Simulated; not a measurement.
Consider vertical energies of changing the electron count of C3H5B, SMILES CB1C=C1 (the DFT code, driven from Python).

`c3h5b_ip.py`:
```python
'''Vertical ionisation energy of C3H5B.'''

import dft as az

BASIS_SET = 'def2-SVPD'
FUNCTIONAL = 'r2scan0'


def total_energy(molecule, charge=0, unpaired=0):
    calc = (
        molecule.calculation()
        .basis(gaussian=BASIS_SET)
        .functional(FUNCTIONAL)
    )
    if charge:
        calc = calc.charge(charge)
    if unpaired:
        calc = calc.spin('collinear', total=unpaired)
    report = calc.run(threads=1).report
    if report['published_state_doubts']:
        print('  doubts:', report['published_state_doubts'])
    return report['free_energy_ev']

mol = (
    az.Crystal.molecule()
    .atom('C', (0.402, 1.1357, -0.7694))
    .atom('B', (-0.0145, -0.0929, 0.0911))
    .atom('C', (0.1439, -1.5198, 0.4565))
    .atom('C', (-0.8148, -0.8003, 1.0558))
    .atom('H', (-0.2007, 1.1342, -1.7578))
    .atom('H', (0.0741, 2.1169, -0.2299))
    .atom('H', (1.4706, 1.1903, -0.9817))
    .atom('H', (0.7684, -2.4299, 0.3508))
    .atom('H', (-1.7405, -0.7805, 1.7674))
)

# total-energy differences at one geometry
parent = total_energy(mol, 0, 0)
cation = total_energy(mol, 1, 1)
print(f'E(N)   = {parent:.5f} eV')
print(f'E(N-1) = {cation:.5f} eV  (1 unpaired)')
print(f'vertical ionisation energy {cation - parent:.3f} eV')
```

What does it cost to change the electron count at this fixed geometry?

At this unrelaxed geometry removing an electron costs 9.46 eV.

The run itself:

```console
$ python c3h5b_ip.py
E(N)   = -3861.42964 eV
E(N-1) = -3851.97121 eV  (1 unpaired)
vertical ionisation energy 9.458 eV
```

What to keep in mind:
- Total energies depend on the basis set; only differences at equal settings carry meaning.
- The geometry is a force-field or estimated start, not a minimum of this method, and the basis set is short of its limit. All parts are taken at fixed geometry, without zero-point energy. At an unrelaxed start these energies can be a whole eV from those at the minimum, and a small affinity can change sign.
- Run time: 14 s on 1 thread of Arm Neoverse V2, on a shared host, peak memory 0.34 GiB.
